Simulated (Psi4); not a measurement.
# MN15/def2-TZVP (density fitting, core potential, sweep point 5) run of CH3Cl2Pb− (SMILES [CH3][Pb-]([Cl])[Cl])

Aim: the vertical electron affinity of CH3Cl2Pb− at MN15/def2-TZVP (density fitting, core potential, sweep point 5), from 2 runs. 

The results are computed with Psi4 1.11.

4 further runs of the same task are left out: 4 set aside as unsound or not needed.

## Step 1: The molecule

CH3Cl2Pb−: 7 atoms, total charge -1, spin state singlet. SMILES: `[CH3][Pb-]([Cl])[Cl]`. Geometry: a GFN2-xTB relaxation, a rough one for these elements and not checked as a minimum.

Bond lengths: C1–Pb2 2.401 Å, Pb2–Cl3 2.608 Å, Pb2–Cl4 2.609 Å, C1–H5 1.091 Å, C1–H6 1.085 Å, C1–H7 1.085 Å. Angles: C1–Pb2–Cl3 96.4°, C1–Pb2–Cl4 96.3°, Cl3–Pb2–Cl4 107.3°, Pb2–C1–H5 109.8°, Pb2–C1–H6 112.2°, Pb2–C1–H7 112.6°, H5–C1–H6 107.4°, H5–C1–H7 107.3°, H6–C1–H7 107.3°.

## Step 2: A single-point energy at MN15/def2-TZVP (density fitting, core potential, sweep point 5)

The input, input.in:

```
memory 1.6 GB

molecule {
  -1 1
  C     -1.95295636    -0.00321253    -0.01948308
  Pb     2.19533263     0.00325033    -1.85758188
  Cl     3.86666311    -3.96213207     0.54613085
  Cl     3.84636745     3.97847820     0.54467576
  H     -3.36847461    -0.27355675    -1.49282695
  H     -2.38300133     1.76387036     0.92823347
  H     -2.20396868    -1.50667864     1.35085182
  units bohr
  symmetry c1
}

set {
  basis def2-TZVP
  reference rks
  puream true
  scf_type df
  dft_radial_points 75
  dft_spherical_points 302
}

energy_value, wavefunction = energy('mn15', return_wfn=True)
```

The run is started by

```sh
$ psi4 -i input.in -o input.out -n 1
```

input.out, shortened:

```text
[...]
    !!!  WARNING: ECP capability is in beta. Please check occupations closely.  !!!
[...]
  Running in c1 symmetry.
[...]
  Nuclear repulsion =  280.760177241920758
[...]
  Multiplicity = 1
[...]
  Nalpha       = 33
  Nbeta        = 33
[...]
    Number of basis functions: 173
[...]
 WARNING: Atomic UHF is not converging! Try casting from a smaller basis or call Rob at CCMST.
   -------------------------
[...]
   @DF-RKS iter   1: -1152.28836744077489   -1.47485e+00   6.04565e-03 DIIS/ADIIS
[...]
   @DF-RKS iter   9: -1152.78584509515076   -8.42460e-08   5.25602e-07 DIIS
[...]
    Orbital Energies [Eh]
    ---------------------
    Doubly Occupied:
       1A   -100.119337     2A   -100.119239     3A     -9.864755
       4A     -8.942316     5A     -8.942217     6A     -6.957723
       7A     -6.957627     8A     -6.953692     9A     -6.953590
      10A     -6.953085    11A     -6.952987    12A     -5.235107
      13A     -3.114444    14A     -3.113591    15A     -3.107264
      16A     -0.713034    17A     -0.706894    18A     -0.703724
      19A     -0.700414    20A     -0.699483    21A     -0.622990
      22A     -0.610544    23A     -0.558429    24A     -0.371783
      25A     -0.276941    26A     -0.274175    27A     -0.192269
      28A     -0.178732    29A     -0.172301    30A     -0.161103
      31A     -0.157658    32A     -0.149905    33A     -0.094671
[...]
  @DF-RKS Final Energy: -1152.78584509515076
   => Energetics <=
    Nuclear Repulsion Energy =            280.7601772419207578
    One-Electron Energy =               -2233.9815181068729544
    Two-Electron Energy =                 845.5233297725278589
    DFT Exchange-Correlation Energy =     -45.0878340027263249
    Empirical Dispersion Energy =           0.0000000000000000
    VV10 Nonlocal Energy =                  0.0000000000000000
    Total Energy =                      -1152.7858450951507621
[...]
 Multipole Moments:
 ------------------------------------------------------------------------------------
     Multipole            Electronic (a.u.)      Nuclear  (a.u.)        Total (a.u.)
 ------------------------------------------------------------------------------------
 L = 1.  Multiply by 2.5417464519 to convert [e a0] to [Debye]
 Dipole X            :         -6.2688788            5.5674189           -0.7014599
 Dipole Y            :         -0.0527656            0.0491352           -0.0036304
 Dipole Z            :        -57.4399487           55.4820960           -1.9578527
 Magnitude           :                                                    2.0797226
[...]
```

It took 33 s on 1 thread of Intel Xeon Platinum 8259CL at 2.50GHz (Skylake/Cascade Lake), shared host; peak memory 1 GiB.

## Step 3: Doublet [CH3Cl2Pb]2−

The input, input.inp:

```
memory 1600 MB

molecule {
  -2 2
  C     -1.95295636    -0.00321253    -0.01948308
  Pb     2.19533263     0.00325033    -1.85758188
  Cl     3.86666311    -3.96213207     0.54613085
  Cl     3.84636745     3.97847820     0.54467576
  H     -3.36847461    -0.27355675    -1.49282695
  H     -2.38300133     1.76387036     0.92823347
  H     -2.20396868    -1.50667864     1.35085182
  units au
  symmetry c1
}

set {
  reference            uks
  puream               true
  scf_type             df
  dft_radial_points    75
  dft_spherical_points 302
  maxiter              100
}

e, wfn = energy('mn15/def2-TZVP', return_wfn=True)
```

The run is started by

```sh
$ psi4 -i input.inp -o input.out -n 1
```

input.out, shortened:

```text
[...]
  Running in c1 symmetry.
[...]
  Nuclear repulsion =  280.760177241920758
[...]
  Multiplicity = 2
[...]
  Nalpha       = 34
  Nbeta        = 33
[...]
    Number of basis functions: 173
[...]
   @DF-UKS iter   1: -1151.92016035670372   -1.10665e+00   6.75657e-03 DIIS/ADIIS
[...]
   @DF-UKS iter  10: -1152.61787174086476   -5.12925e-07   8.42146e-07 DIIS
[...]
   @S^2 Observed:                7.523358164E-01
[...]
    Orbital Energies [Eh]
    ---------------------
    Alpha Occupied:
       1A    -99.946201     2A    -99.946163     3A     -9.706716
       4A     -8.770019     5A     -8.769993     6A     -6.784002
       7A     -6.783956     8A     -6.781582     9A     -6.781556
      10A     -6.781539    11A     -6.781524    12A     -5.033255
      13A     -2.914759    14A     -2.908655    15A     -2.907717
      16A     -0.514353    17A     -0.511945    18A     -0.503595
      19A     -0.502043    20A     -0.499440    21A     -0.454253
      22A     -0.441742    23A     -0.401557    24A     -0.193805
      25A     -0.121780    26A     -0.121045    27A     -0.027083
      28A     -0.014621    29A     -0.008133    30A      0.002534
      31A      0.004326    32A      0.014323    33A      0.072400
      34A      0.210471
[...]
  @DF-UKS Final Energy: -1152.61787174086476
   => Energetics <=
    Nuclear Repulsion Energy =            280.7601772419207578
    One-Electron Energy =               -2245.4504520614032117
    Two-Electron Energy =                 857.2931334904234291
    DFT Exchange-Correlation Energy =     -45.2207304118058744
    Empirical Dispersion Energy =           0.0000000000000000
    VV10 Nonlocal Energy =                  0.0000000000000000
    Total Energy =                      -1152.6178717408649845
[...]
 Multipole Moments:
 ------------------------------------------------------------------------------------
     Multipole            Electronic (a.u.)      Nuclear  (a.u.)        Total (a.u.)
 ------------------------------------------------------------------------------------
 L = 1.  Multiply by 2.5417464519 to convert [e a0] to [Debye]
 Dipole X            :         -5.7978805            5.5674189           -0.2304616
 Dipole Y            :         -0.0598390            0.0491352           -0.0107038
 Dipole Z            :        -56.8504525           55.4820960           -1.3683565
 Magnitude           :                                                    1.3876695
[...]
```

Wall time 50 s (1 thread of Intel Xeon Platinum 8259CL at 2.50GHz (Skylake/Cascade Lake), shared host); peak memory 1 GiB.

## Step 4: Results

Level: MN15/def2-TZVP (density fitting, core potential, sweep point 5).

```
                                                                quantity           value
                                         singlet CH3Cl2Pb−: total energy  -1152.78585 Eh
                                          singlet CH3Cl2Pb−: HOMO energy        -2.58 eV
                                          singlet CH3Cl2Pb−: LUMO energy         3.60 eV
singlet CH3Cl2Pb−: HOMO–LUMO gap (to an unbound level, set by the basis)         6.18 eV
                                      doublet [CH3Cl2Pb]2−: total energy  -1152.61787 Eh
                doublet [CH3Cl2Pb]2−: HOMO energy (highest over α and β)         5.73 eV
                 doublet [CH3Cl2Pb]2−: LUMO energy (lowest over α and β)         8.27 eV
                                              doublet [CH3Cl2Pb]2−: ⟨S²⟩           0.752
                     vertical electron affinity (to the doublet dianion)       -4.571 eV
```

The dianion lies 4.57 eV (105 kcal/mol) above the anion: the electron isn't bound at this level, and such a value depends on the basis. Without diffuse functions anions come out too high. The HOMO (doublet [CH3Cl2Pb]2−) lies at positive energy, 5.73 eV; only total energies tell whether the electron is bound.
